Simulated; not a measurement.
C3H5ClSe, SMILES CC=C(Cl)[SeH], a single point in a Gaussian basis

Run with the Python package of the program (0.2.0).

Contents of `c3h5clse.xyz`:
```text
10

C    -0.40410   -1.47000    0.35560
C     0.29730   -0.13240    0.39640
C    -0.17460    0.99100   -0.20810
Cl   -1.58270    1.04960   -1.09610
Se    0.89810    2.59450   -0.08850
H    -1.45360   -1.28690    0.80760
H     0.13280   -2.20330    0.90560
H    -0.52970   -1.73790   -0.71680
H     1.24650   -0.08840    0.98050
H     1.65320    2.23270   -1.33320
```

`run_energy.py`
```python
'''Single point of C3H5ClSe.'''

import logging
import sys

import dft as az

logging.basicConfig(stream=sys.stdout, format='%(levelname)s %(message)s')
logger = logging.getLogger('calc')
logger.setLevel(logging.INFO)

BASIS = '6-31G*'
FUNCTIONAL = 'pbe0'


def main() -> None:
    system = az.Crystal.molecule_from_extxyz('c3h5clse.xyz')

    job = (
        system.calculation()
        .basis(gaussian=BASIS)
        .functional(FUNCTIONAL)
    )
    out = job.run(threads=1)
    r = out.report

    logger.info(f'E = {r["free_energy_ev"]:.6f} eV = {r["free_energy_ev"] / 27.211386246:.7f} Ha')
    print('converged:', r['converged'], ' doubts:', r['published_state_doubts'] or 'none')

    state = r['mean_field']['state']
    logger.info(f'mean field: {state["energy"]["hartree"]:.7f} Ha, <S^2> = {abs(state["spin_squared"]):.4f}, stability: {state.get("stability", {}).get("kind")}')


if __name__ == '__main__':
    main()
```

Running `python run_energy.py` prints:
```text
INFO E = -81039.629864 eV = -2978.1514669 Ha
converged: True  doubts: none
INFO mean field: -2978.1514669 Ha, <S^2> = 0.0000, stability: minimum
```

Notes:
- These settings explore the input space; basis and method may be short of convergence.
- The geometry is a force-field or estimated start, not a minimum of this method, and the basis set is short of its limit.
- Run time: 4.4 s on 1 thread of Arm Neoverse V2, on a shared host, peak memory 0.31 GiB.
